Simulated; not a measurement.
# Sc3Si: a trial structure relaxed

Aim: relax Sc3Si from this start, Ni3Sn (D0_19) type (P6_3/mmc, No. 194), and see where it ends.

Program: an electronic-structure code. Level of theory: DFT PBE, scalar-relativistic, plane waves, PAW. These are calculated values, not measurements.

## Step 1: The system as given

The structure is hexagonal, space group P6_3/mmc (No. 194). The conventional cell has a = 5.967 Å, b = 5.967 Å, c = 4.790 Å, α = 90.00°, β = 90.00°, γ = 120.00°. Sc (site symmetry mm2) is surrounded by 4 Si at 2.95 to 2.98 Å and 8 Sc at 2.95 to 2.99 Å. Si (site symmetry -6m2) has 12 Sc at 2.95 to 2.98 Å as nearest neighbours.

Structure file:

```cif
data_structure
_symmetry_space_group_name_H-M 'P6_3/mmc'
_symmetry_Int_Tables_number 194
_cell_length_a 5.9675
_cell_length_b 5.9675
_cell_length_c 4.7898
_cell_angle_alpha 90.000
_cell_angle_beta 90.000
_cell_angle_gamma 120.000
_cell_volume 147.72
loop_
_atom_site_label
_atom_site_type_symbol
_atom_site_symmetry_multiplicity
_atom_site_Wyckoff_symbol
_atom_site_fract_x
_atom_site_fract_y
_atom_site_fract_z
_atom_site_occupancy
Sc1 Sc 6 h 0.83300 0.66600 0.25000 1
Si1 Si 2 c 0.33333 0.66667 0.25000 1
```

## Step 2: Quick check of gap, pressure and forces

input.yaml

```yaml
crystal:
  lattice:
    - [5.9674605555, 0.0, 0.0]
    - [-2.9837302778, 5.1679724371, 0.0]
    - [0.0, 0.0, 4.7898078291]
  atoms:
    - { symbol: Sc, position: [0.833, 0.666, 0.25] }
    - { symbol: Sc, position: [0.167, 0.833, 0.75] }
    - { symbol: Sc, position: [0.334, 0.167, 0.25] }
    - { symbol: Sc, position: [0.167, 0.334, 0.75] }
    - { symbol: Sc, position: [0.833, 0.167, 0.25] }
    - { symbol: Sc, position: [0.666, 0.833, 0.75] }
    - { symbol: Si, position: [0.3333333333, 0.6666666667, 0.25] }
    - { symbol: Si, position: [0.6666666667, 0.3333333333, 0.75] }
basis:
  ecutwfc: 420
kpoints:
  mp_grid: { grid: [6, 6, 4] }
hamiltonian:
  xc: pbe
scf:
  occupations: { method: gaussian, width: 0.1 }
  lower_state_search: "off"
output:
  forces: true
  stress: true
  eigenvalues: true
```

Run with:

```console
dft run input.yaml --threads 1 --pin off --max-ram 2560MiB --backend cpu --events-out ev --progress --plain --runs-dir out
```

The program printed (excerpt; [...] marks lines left out):

```text
Warning: RAYON_NUM_THREADS=1 ignored (pool sized by the plan → 1); use --threads N
[...]
Pseudopotentials: kind: paw
Pseudopotential: Sc, paw, valence charge 11, recommended cutoff 420 eV (normal), Sc.paw
Pseudopotential: Si, paw, valence charge 4, recommended cutoff 420 eV (normal), Si.paw
Functional definition: PBE
[...]
Crystal: 8 atoms, lattice volume = 147.716 Å³
Basis set: ecut = 420 eV, 2873 PW (Γ), exchange–correlation on 80×80×72 points (8 copies of the dense FFT grid, shifted against one another)
Bands: 45, of which v1, the nominal top of the filled ones, is band 37 counted from 1 (36 counted from 0)
Symmetry: 24 space group operations
Space group: P63/mmc (ITA 194), of the structure as read, at distance tolerance 5.3e-5 Å
[...]
Entropy (-TS):   -0.075957 eV (-9.495 meV/atom)
Fermi energy:    11.763713 eV
[...]
--- Forces (eV/Å), atoms counted from 1 ---
  atom   1  Sc     0.00000000    -1.01578273     0.00000000
  atom   2  Sc     0.87969365    -0.50789136     0.00000000
  atom   3  Sc     0.87969365     0.50789136     0.00000000
  atom   4  Sc    -0.00000000     1.01578273     0.00000000
  atom   5  Sc    -0.87969365     0.50789136     0.00000000
  atom   6  Sc    -0.87969365    -0.50789136     0.00000000
  atom   7  Si    -0.00000000     0.00000000     0.00000000
  atom   8  Si     0.00000000    -0.00000000     0.00000000
[...]
--- Stress (GPa, compression-positive) ---
        6.944090      -0.000000       0.000000
       -0.000000       6.944090       0.000000
        0.000000       0.000000       7.196308
  P = ⅓ Tr σ = 7.0282 GPa (70.282 kbar)
--- Band table (eV; the first three rows and the last of 21) ---
[...]
```

Run time: 7.7 s. Hardware: 1 thread of Intel Xeon 6975P-C (Granite Rapids), shared host; peak memory 0.45 GiB.

From the probe: pressure 7.0 GPa, largest force 1.02 eV/Å, gap on this mesh none (metal). With stress or forces this large, a rough relaxation on a coarse mesh goes ahead of the careful one.

## Step 3: Coarse relaxation

Edit input.yaml of step 2 so:

```diff
@@ -17,3 +17,3 @@
 kpoints:
-  mp_grid: { grid: [6, 6, 4] }
+  mp_grid: { grid: [3, 3, 4] }
 hamiltonian:
@@ -27 +27,6 @@
   eigenvalues: true
+relax:
+  adjacent_minimum: "off"
+  f_tol: 0.04
+  max_steps: 70
+  cell: { stress_tol: 0.4 }
```

Run with:

```console
dft run input.yaml --threads 1 --pin off --max-ram 2560MiB --backend cpu --events-out ev --progress --plain --runs-dir out
```

The program printed:

```text
Warning: RAYON_NUM_THREADS=1 ignored (pool sized by the plan → 1); use --threads N
Engine: dft, x86_64-unknown-linux-gnu
[... 4 set-up lines as earlier in the session ...]
  parameter kappa = 0.804
  parameter beta = 0.06672455060314922
  exchange = pbe_x(kappa = kappa, mu = beta*pi^2/3)
  correlation = pbe_c(beta = beta)
Crystal: 8 atoms, lattice volume = 147.716 Å³
Basis set: ecut = 420 eV, 2873 PW (Γ), exchange–correlation on 80×80×72 points (8 copies of the dense FFT grid, shifted against one another)
Bands: 45, of which v1, the nominal top of the filled ones, is band 37 counted from 1 (36 counted from 0)
[... 2 set-up lines as earlier in the session ...]
k-points: 9 of 36
Non-local potential: Sc, projectors of the file, l = 0: 3, l = 1: 2, l = 2: 3, l = 3: 1
Non-local potential: Si, projectors of the file, l = 0: 2, l = 1: 2, l = 2: 2
PAW form: soft (Blöchl's): semilocal exchange-correlation on the pseudo side does not see the compensation charge
PAW one-centre angular grid: Sc, 590 points (default); XC on 64 Gauss nodes
PAW one-centre angular grid: Si, 110 points (default); XC on 64 Gauss nodes
Initial density: superposition of atomic densities (neutral atoms: chi_scale 0, normalization atom), corrected by the library's trained network
Initial wavefunctions: pseudopotential atomic-orbital guess
Functional: x = pbe(κ = 0.804, μ = 0.2195149727645171), c = pbe(β = 0.06672455060314922)
SCF iter   1: F=—  HF=-14089.200949 eV  |F-HF|=—  |Δ(HF+E_count)|=         —  Δρ=4.29e-3  dr2=8.13e-2  ethr=1.77e-3  ⟨swp⟩=6.8  Hψ=1679  notcnv=0
preconditioner: auto → Kerker (q_TF=auto, 2.431 Å⁻¹)  [metal: Δε(μ)=0.034 eV  Ē_g=3.755 eV  σ=0.100 eV  W_gap=0.19  n_scr=26 (ndim 8)  ℏωp=15.6 eV  f_vac=0.000  D(μ)=15.77/eV (n_scr^D=204)]
SCF iter   2: F=—  HF=-14089.190310 eV  |F-HF|=—  |Δ(HF+E_count)|=   1.06e-2  Δρ=2.64e-3  dr2=3.52e-2  ethr=1.10e-4  ⟨swp⟩=1.4  Hψ=481  notcnv=0
SCF iter   3: F=—  HF=-14089.183096 eV  |F-HF|=—  |Δ(HF+E_count)|=   7.21e-3  Δρ=3.81e-4  dr2=3.24e-4  ethr=4.76e-5  ⟨swp⟩=2.0  Hψ=496  notcnv=0
SCF iter   4: F=—  HF=-14089.183007 eV  |F-HF|=—  |Δ(HF+E_count)|=   8.88e-5  Δρ=1.23e-4  dr2=2.62e-5  ethr=4.38e-7  ⟨swp⟩=2.1  Hψ=500  notcnv=0
SCF iter   5: F=—  HF=-14089.182994 eV  |F-HF|=—  |Δ(HF+E_count)|=   1.30e-5  Δρ=3.19e-5  dr2=1.72e-6  ethr=3.55e-8  ⟨swp⟩=2.8  Hψ=670  notcnv=0
SCF iter   6: F=-14089.182994 eV  HF=-14089.182994 eV  |F-HF|=7.16e-9  |Δ(HF+E_count)|=   3.88e-7  Δρ=6.08e-6  dr2=5.18e-8  ethr=1.35e-10  ⟨swp⟩=7.4  Hψ=1849  notcnv=0
SCF 1 converged in 6 iterations: F = -14089.182994 eV  dr2 = 5.18e-8
relax step   1: F+E_penalty+E_count = -14089.18299387 eV  Δ(F+E_penalty+E_count) = +0.000e0 eV  max|allowed force component| = 8.865e-1 eV/Å  Δτ_max = 0.0000 Å  P = +7.149 GPa  Ω = 147.716 Å³  (6 SCF iters, dr2 threshold 1.00e-7 eV, accepted)
Crystal: 8 atoms, lattice volume = 170.355 Å³
Basis set: ecut = 420 eV, 3365 PW (Γ), exchange–correlation on 80×80×72 points (8 copies of the dense FFT grid, shifted against one another)
Initial density: handed on by an earlier stage of this run
Initial wavefunctions: those handed on with the density
SCF iter   1: F=—  HF=-14089.818649 eV  |F-HF|=—  |Δ(HF+E_count)|=         —  Δρ=2.24e-2  dr2=3.74e0  ethr=3.10e-3  ⟨swp⟩=8.7  Hψ=1611  notcnv=0
preconditioner: auto → Kerker (q_TF=auto, 2.374 Å⁻¹)  [metal: Δε(μ)=0.031 eV  Ē_g=3.576 eV  σ=0.100 eV  W_gap=0.17  n_scr=44 (ndim 8)  ℏωp=14.5 eV  f_vac=0.000  D(μ)=20.37/eV (n_scr^D=282)]
SCF iter   2: F=—  HF=-14089.297062 eV  |F-HF|=—  |Δ(HF+E_count)|=   5.22e-1  Δρ=1.29e-2  dr2=1.40e0  ethr=3.10e-3  ⟨swp⟩=1.6  Hψ=494  notcnv=0  defer=3
SCF iter   3: F=—  HF=-14089.032116 eV  |F-HF|=—  |Δ(HF+E_count)|=   2.65e-1  Δρ=2.67e-3  dr2=1.56e-2  ethr=1.89e-3  ⟨swp⟩=2.2  Hψ=553  notcnv=0  defer=7
SCF iter   4: F=—  HF=-14089.030907 eV  |F-HF|=—  |Δ(HF+E_count)|=   1.21e-3  Δρ=6.99e-4  dr2=1.91e-3  ethr=2.11e-5  ⟨swp⟩=2.0  Hψ=576  notcnv=0  defer=9
SCF iter   5: F=—  HF=-14089.030575 eV  |F-HF|=—  |Δ(HF+E_count)|=   3.32e-4  Δρ=1.69e-4  dr2=1.32e-4  ethr=2.58e-6  ⟨swp⟩=2.0  Hψ=489  notcnv=0  defer=9
SCF iter   6: F=—  HF=-14089.030459 eV  |F-HF|=—  |Δ(HF+E_count)|=   1.16e-4  Δρ=3.70e-5  dr2=3.21e-6  ethr=1.79e-7  ⟨swp⟩=2.0  Hψ=516  notcnv=0  defer=9
SCF iter   7: F=-14089.030459 eV  HF=-14089.030459 eV  |F-HF|=1.10e-7  |Δ(HF+E_count)|=   1.88e-7  Δρ=1.02e-5  dr2=2.33e-7  ethr=1.08e-9  ⟨swp⟩=9.7  Hψ=1665  notcnv=0
SCF 2 converged in 7 iterations: F = -14089.030459 eV  dr2 = 2.33e-7
relax step   2: F+E_penalty+E_count = -14089.03045915 eV  Δ(F+E_penalty+E_count) = +1.525e-1 eV  max|allowed force component| = 1.215e0 eV/Å  Δτ_max = 0.1633 Å  P = -3.745 GPa  Ω = 170.355 Å³  energy of the carried Pulay correction = -4.351e-3 eV  (7 SCF iters, dr2 threshold 8.00e-7 eV, rejected (line search))
Crystal: 8 atoms, lattice volume = 157.737 Å³
Basis set: ecut = 420 eV, 3047 PW (Γ), exchange–correlation on 80×80×72 points (8 copies of the dense FFT grid, shifted against one another)
iter 1 solved again at ethr=1.43e-3 eV; its pass at ethr=3.10e-3 eV (dr2=1.06e0 eV) is discarded
SCF iter   1: F=—  HF=-14089.819636 eV  |F-HF|=—  |Δ(HF+E_count)|=         —  Δρ=1.32e-2  dr2=1.06e0  ethr=1.43e-3  ⟨swp⟩=1.0  Hψ=2196  notcnv=0
preconditioner: auto → Kerker (q_TF=auto, 2.405 Å⁻¹)  [metal: Δε(μ)=0.055 eV  Ē_g=3.600 eV  σ=0.100 eV  W_gap=0.30  n_scr=32 (ndim 8)  ℏωp=15.1 eV  f_vac=0.000  D(μ)=16.91/eV (n_scr^D=240)]
SCF iter   2: F=—  HF=-14089.667886 eV  |F-HF|=—  |Δ(HF+E_count)|=   1.52e-1  Δρ=7.51e-3  dr2=4.03e-1  ethr=1.43e-3  ⟨swp⟩=1.4  Hψ=409  notcnv=0
SCF iter   3: F=—  HF=-14089.577405 eV  |F-HF|=—  |Δ(HF+E_count)|=   9.05e-2  Δρ=1.22e-3  dr2=5.85e-3  ethr=5.44e-4  ⟨swp⟩=2.0  Hψ=571  notcnv=0
SCF iter   4: F=—  HF=-14089.575695 eV  |F-HF|=—  |Δ(HF+E_count)|=   1.71e-3  Δρ=3.37e-4  dr2=4.26e-4  ethr=7.91e-6  ⟨swp⟩=2.0  Hψ=550  notcnv=0
SCF iter   5: F=—  HF=-14089.575589 eV  |F-HF|=—  |Δ(HF+E_count)|=   1.06e-4  Δρ=9.11e-5  dr2=1.15e-5  ethr=5.75e-7  ⟨swp⟩=2.2  Hψ=617  notcnv=0
SCF iter   6: F=—  HF=-14089.575597 eV  |F-HF|=—  |Δ(HF+E_count)|=   7.49e-6  Δρ=1.93e-5  dr2=5.44e-7  ethr=1.56e-8  ⟨swp⟩=2.1  Hψ=701  notcnv=0
SCF iter   7: F=—  HF=-14089.575595 eV  |F-HF|=—  |Δ(HF+E_count)|=   1.58e-6  Δρ=3.55e-6  dr2=1.96e-8  ethr=7.35e-10  ⟨swp⟩=2.0  Hψ=508  notcnv=0
SCF iter   8: F=-14089.575595 eV  HF=-14089.575595 eV  |F-HF|=2.46e-10  |Δ(HF+E_count)|=  5.93e-10  Δρ=8.56e-7  dr2=8.64e-10  ethr=6.92e-12  ⟨swp⟩=7.1  Hψ=1442  notcnv=0
SCF 3 converged in 8 iterations: F = -14089.575595 eV  dr2 = 8.64e-10
relax step   3: F+E_penalty+E_count = -14089.57559509 eV  Δ(F+E_penalty+E_count) = -3.926e-1 eV  max|allowed force component| = 9.282e-2 eV/Å  Δτ_max = 0.0527 Å  P = +1.001 GPa  Ω = 157.737 Å³  energy of the carried Pulay correction = -2.005e-3 eV  (8 SCF iters, accepted)
Crystal: 8 atoms, lattice volume = 159.537 Å³
Basis set: ecut = 420 eV, 3107 PW (Γ), exchange–correlation on 80×80×72 points (8 copies of the dense FFT grid, shifted against one another)
iter 1 solved again at ethr=1.01e-5 eV; its pass at ethr=3.10e-3 eV (dr2=7.50e-3 eV) is discarded
SCF iter   1: F=—  HF=-14089.589568 eV  |F-HF|=—  |Δ(HF+E_count)|=         —  Δρ=1.10e-3  dr2=7.36e-3  ethr=1.01e-5  ⟨swp⟩=1.7  Hψ=1939  notcnv=0
preconditioner: auto → Kerker (q_TF=auto, 2.400 Å⁻¹)  [metal: Δε(μ)=0.017 eV  Ē_g=3.639 eV  σ=0.100 eV  W_gap=0.10  n_scr=32 (ndim 8)  ℏωp=15.0 eV  f_vac=0.000  D(μ)=18.18/eV (n_scr^D=276)]
SCF iter   2: F=—  HF=-14089.588520 eV  |F-HF|=—  |Δ(HF+E_count)|=   1.05e-3  Δρ=6.54e-4  dr2=2.96e-3  ethr=9.95e-6  ⟨swp⟩=1.1  Hψ=406  notcnv=0
SCF iter   3: F=—  HF=-14089.587845 eV  |F-HF|=—  |Δ(HF+E_count)|=   6.75e-4  Δρ=1.20e-4  dr2=4.29e-5  ethr=4.00e-6  ⟨swp⟩=2.0  Hψ=510  notcnv=0
SCF iter   4: F=—  HF=-14089.587839 eV  |F-HF|=—  |Δ(HF+E_count)|=   5.95e-6  Δρ=3.95e-5  dr2=3.90e-6  ethr=5.80e-8  ⟨swp⟩=2.1  Hψ=557  notcnv=0
iter 5 did not close the SCF: its close was put off for the readings that it lacked (scf_convergence_deferred on its scf_iter line)
SCF iter   5: F=-14089.587838 eV  HF=-14089.587838 eV  |F-HF|=4.71e-8  |Δ(HF+E_count)|=   8.96e-7  Δρ=7.97e-6  dr2=1.07e-7  ethr=5.27e-9  ⟨swp⟩=2.0  Hψ=623  notcnv=0
SCF iter   6: F=-14089.587838 eV  HF=-14089.587838 eV  |F-HF|=3.33e-10  |Δ(HF+E_count)|=   1.83e-8  Δρ=1.69e-6  dr2=3.72e-9  ethr=1.45e-10  ⟨swp⟩=2.3  Hψ=1208  notcnv=0
SCF 4 converged in 6 iterations: F = -14089.587838 eV  dr2 = 3.72e-9
relax step   4: F+E_penalty+E_count = -14089.58783806 eV  Δ(F+E_penalty+E_count) = -1.224e-2 eV  max|allowed force component| = 6.479e-3 eV/Å  Δτ_max = 0.0080 Å  P = +0.145 GPa  Ω = 159.537 Å³  energy of the carried Pulay correction = -2.352e-3 eV  (6 SCF iters, dr2 threshold 8.00e-7 eV, accepted)
Basis set: ecut = 420 eV, 3107 PW (Γ), exchange–correlation on 90×90×72 points (8 copies of the dense FFT grid, shifted against one another)
Initial wavefunctions: pseudopotential atomic-orbital guess (no wavefunctions were taken with the density)
iter 1 solved again at ethr=1.67e-7 eV; its pass at ethr=3.10e-3 eV (dr2=1.23e-4 eV) is discarded
SCF iter   1: F=—  HF=-14089.590105 eV  |F-HF|=—  |Δ(HF+E_count)|=         —  Δρ=1.16e-4  dr2=2.82e-6  ethr=1.67e-7  ⟨swp⟩=3.6  Hψ=2608  notcnv=0
preconditioner: auto → Kerker (q_TF=auto, 2.400 Å⁻¹)  [metal: Δε(μ)=0.103 eV  Ē_g=3.637 eV  σ=0.100 eV  W_gap=0.43  n_scr=32 (ndim 8)  ℏωp=15.0 eV  f_vac=0.000  D(μ)=18.25/eV (n_scr^D=276)]
SCF iter   2: F=—  HF=-14089.590190 eV  |F-HF|=—  |Δ(HF+E_count)|=   8.51e-5  Δρ=6.11e-5  dr2=7.94e-7  ethr=3.81e-9  ⟨swp⟩=2.4  Hψ=756  notcnv=0
SCF iter   3: F=—  HF=-14089.590192 eV  |F-HF|=—  |Δ(HF+E_count)|=   1.71e-6  Δρ=5.87e-6  dr2=8.93e-9  ethr=1.07e-9  ⟨swp⟩=2.1  Hψ=748  notcnv=0
iter 4 did not close the SCF: its close was put off for the readings that it lacked (scf_convergence_deferred on its scf_iter line)
SCF iter   4: F=-14089.590192 eV  HF=-14089.590192 eV  |F-HF|=2.67e-10  |Δ(HF+E_count)|=   1.21e-8  Δρ=4.69e-7  dr2=2.36e-10  ethr=1.21e-11  ⟨swp⟩=2.8  Hψ=719  notcnv=0
iter 5 did not close the SCF: its close was put off for the readings that it lacked (scf_convergence_deferred on its scf_iter line)
SCF iter   5: F=-14089.590192 eV  HF=-14089.590192 eV  |F-HF|=3.64e-12  |Δ(HF+E_count)|=  3.40e-10  Δρ=9.62e-8  dr2=1.46e-11  ethr=1.00e-12  ⟨swp⟩=2.0  Hψ=518  notcnv=0
SCF iter   6: F=-14089.590192 eV  HF=-14089.590192 eV  |F-HF|=5.46e-12  |Δ(HF+E_count)|=  3.64e-12  Δρ=1.47e-8  dr2=3.99e-13  ethr=1.00e-12  ⟨swp⟩=1.6  Hψ=886  notcnv=0
SCF 5 converged in 6 iterations: F = -14089.590192 eV  dr2 = 3.99e-13
relax step   5: F+E_penalty+E_count = -14089.59019163 eV  Δ(F+E_penalty+E_count) = -2.354e-3 eV  max|allowed force component| = 6.444e-3 eV/Å  Δτ_max = 0.0000 Å  P = +0.144 GPa  Ω = 159.537 Å³  stress off target by 3.72e-1 GPa  SCF on the basis re-selected at this cell (its energy is not comparable with the rows above)  (6 SCF iters)
basis re-selected at this cell: Δ(F+E_penalty+E_count) = -2.354e-3 eV, ΔP = -0.001 GPa vs the last step (what re-selecting the basis moved, of the pressure what is left beyond the Pulay correction that the steps carried, after the strain that the cell walked since its last selection, with what the two solves' SCF thresholds leave and, on support functions, any second-order correction that the steps lacked; it is no measure of the basis error at this ecutwfc). The dense FFT grid was sized anew with the basis: this SCF ran on 45×45×36 points, the steps before it on 40×40×36, so part of this shift can come from that change (see relax.cell in the input reference). This SCF's stress stands 3.72e-1 GPa from its target on what of the cell is left free (relax.cell.stress_tol is 4.00e-1 GPa) and its largest allowed force component is 6.44e-3 eV/Å (relax.f_tol is 4.00e-2 eV/Å): within both
SCF converged after 6 iterations
Free energy (F): -14089.590192 eV
Harris-Foulkes:  -14089.590192 eV  (|F-HF|=5.46e-12)
Internal energy: -14089.498935 eV  (E = F + TS)
E sigma→0 (E₀):  -14089.544564 eV
Entropy (-TS):   -0.091256 eV (-11.407 meV/atom)
Fermi energy:    10.789247 eV
--- Per-component energies (eV) ---
  E_band       = -870.880868
  E_kinetic    = 1654.625163
  E_local      = -5012.358418  (includes V_loc(G=0)·N_el)
  E_nonlocal   = 551.969575
  E_hartree    = 1756.552908
  E_xc         = -740.082195
  E_vxc        = -873.669416  (∫ρ·V_xc dr)
  E_paw        = -6760.383747  (= ΣΔE_a)
  E_vpaw       = -704.553655  (= ΣTr[D̂ρ^β])
  E_aug_tail   = 0.000077  (compensation charges beyond the density's cutoff)
  E_ewald      = -5539.822299
  E_smearing   = -0.091256  (= −TS)
  E_closure    = -0.000000  (closes the sum)
  Σ components = -14089.590192   (vs F -14089.590192, Δ=0.00e0)
--- Forces (eV/Å), atoms counted from 1 ---
  atom   1  Sc     0.00000000    -0.00644424     0.00000000
  atom   2  Sc     0.00558087    -0.00322212     0.00000000
  atom   3  Sc     0.00558087     0.00322212     0.00000000
  atom   4  Sc    -0.00000000     0.00644424     0.00000000
  atom   5  Sc    -0.00558087     0.00322212     0.00000000
  atom   6  Sc    -0.00558087    -0.00322212     0.00000000
  atom   7  Si     0.00000000    -0.00000000     0.00000000
  atom   8  Si    -0.00000000     0.00000000     0.00000000
  max |Σ_I F_I| component: 3.32e-18 eV/Å
--- Stress (GPa, compression-positive) ---
        0.371761      -0.000000       0.000000
        0.000000       0.371761       0.000000
        0.000000       0.000000      -0.312491
  P = ⅓ Tr σ = 0.1437 GPa (1.437 kbar)
--- Band table (eV; the first three rows and the last of 9) ---
  k-point 0: bands = ["-38.5826", "-38.4921", "-38.4909", "-38.4909", "-38.4476", "-38.4476", "-17.5091", "-17.4636", "-17.3782", "-17.3338", "-17.3338", "-17.2831", "-17.2831", "-17.2685", "-17.2685", "-17.1405", "-17.0449", "-17.0449", "-16.9876", "-16.9586", "-16.9265", "-16.9265", "-16.9213", "-16.9213", "2.0879", "3.5751", "8.0198", "8.0322", "8.0322", "8.4015", "8.4015", "8.5499", "9.2945", "9.3690", "10.0196", "10.0196", "10.3307", "10.3307", "10.4673", "10.7903", "11.8093", "11.8093", "12.0246", "12.0246", "12.1122"]
  k-point 1: bands = ["-38.5694", "-38.5054", "-38.4846", "-38.4846", "-38.4540", "-38.4540", "-17.5015", "-17.4702", "-17.4052", "-17.4052", "-17.3400", "-17.3400", "-17.3237", "-17.1539", "-17.1539", "-17.1143", "-17.0485", "-17.0277", "-17.0277", "-16.9856", "-16.9285", "-16.9285", "-16.9221", "-16.9221", "2.3923", "3.4684", "7.6820", "7.7357", "8.2065", "8.2065", "8.8187", "8.8187", "9.1802", "9.6821", "9.6821", "10.1828", "10.1828", "10.2468", "10.8071", "10.8644", "11.7979", "11.7979", "11.9025", "11.9025", "12.4371"]
  k-point 2: bands = ["-38.5375", "-38.5375", "-38.4693", "-38.4693", "-38.4693", "-38.4693", "-17.4849", "-17.4849", "-17.4116", "-17.4116", "-17.4116", "-17.4116", "-17.1897", "-17.1897", "-17.0503", "-17.0503", "-17.0476", "-17.0476", "-17.0476", "-17.0476", "-16.9291", "-16.9291", "-16.9291", "-16.9291", "3.0406", "3.0406", "7.2238", "7.2238", "8.7518", "8.7518", "8.7518", "8.7518", "9.8866", "9.8866", "9.8866", "9.8866", "9.9874", "9.9874", "11.0550", "11.0550", "11.5194", "11.5194", "11.5194", "11.5194", "12.7908"]
  k-point 8: bands = ["-38.5175", "-38.5175", "-38.4894", "-38.4894", "-38.4693", "-38.4693", "-17.3971", "-17.3971", "-17.3596", "-17.3596", "-17.2974", "-17.2974", "-17.2281", "-17.2281", "-17.1878", "-17.1878", "-17.0984", "-17.0984", "-17.0169", "-17.0169", "-16.9816", "-16.9816", "-16.9470", "-16.9470", "3.3821", "3.3821", "6.7699", "6.7699", "7.6742", "7.6742", "9.0214", "9.0214", "9.4488", "9.4488", "10.8243", "10.8243", "10.9604", "10.9604", "11.1351", "11.1351", "11.8200", "11.8200", "12.0607", "12.0607", "12.1562"]
--- Relaxed structure (4 steps of the walk, 3 accepted, 1 SCFs on fresh bases) ---
  F+E_penalty+E_count = -14089.59019163 eV   max|allowed force component| = 6.444e-3 eV/Å   (the final SCF, on the basis selected at the relaxed cell)
  cell:  # Å, volume = 159.5371 Å³
    - [6.149455258466153, 2.974771559725522e-11, 0.0]
    - [-3.074727629258839, 5.325584473252615, 0.0]
    - [0.0, 0.0, 4.871443243271563]
  atoms:
    - { symbol: Sc, position: [0.827127361714465, 0.6542547234289304, 0.24999999999999997] }
    - { symbol: Sc, position: [0.17287263828553498, 0.8271273617144651, 0.7500000000000001] }
    - { symbol: Sc, position: [0.34574527657106974, 0.1728726382855349, 0.24999999999999997] }
    - { symbol: Sc, position: [0.1728726382855349, 0.34574527657106974, 0.7500000000000001] }
    - { symbol: Sc, position: [0.8271273617144651, 0.17287263828553487, 0.24999999999999997] }
    - { symbol: Sc, position: [0.6542547234289304, 0.8271273617144651, 0.7500000000000001] }
    - { symbol: Si, position: [0.33333333333333337, 0.6666666666666669, 0.24999999999999997] }
    - { symbol: Si, position: [0.6666666666666667, 0.3333333333333333, 0.7500000000000001] }
```

Wall time 19 s (1 thread of Intel Xeon 6975P-C (Granite Rapids), shared host); peak memory 0.46 GiB.

The steps of the relaxation:

| step | energy from step 1 (eV/cell) | largest force component (eV/Å) | pressure (GPa) | volume (Å³) |
| --- | --- | --- | --- | --- |
| 1 | 0.0000 | 0.8865 | 7.15 | 147.72 |
| 2 | 0.1525 | 1.2153 | -3.75 | 170.35 |
| 3 | -0.3926 | 0.0928 | 1.00 | 157.74 |
| 4 | -0.4048 | 0.0065 | 0.14 | 159.54 |
| 5 | -0.4072 | 0.0064 | 0.14 | 159.54 |

Step 1 is the start. Step 5 repeats the geometry before it on a plane-wave basis chosen anew for that cell, so its energy need not be comparable with the rows above. Step 2 was tried and not accepted.

|  | before | after | change |
| --- | --- | --- | --- |
| a (Å) | 5.967 | 6.149 | +3.0 % |
| b (Å) | 5.967 | 6.149 | +3.0 % |
| c (Å) | 4.790 | 4.871 | +1.7 % |
| volume (Å³/atom) | 18.46 | 19.94 | +8.0 % |
| shortest distance (Å) | 2.948 | 2.960 | +0.4 % |
| space group (0.01 Å) | P6_3/mmc | P6_3/mmc | same |

Forces and stress were held to the start's 24 operations: a distortion of lower symmetry was not tested.

[end of part 1 of 2]
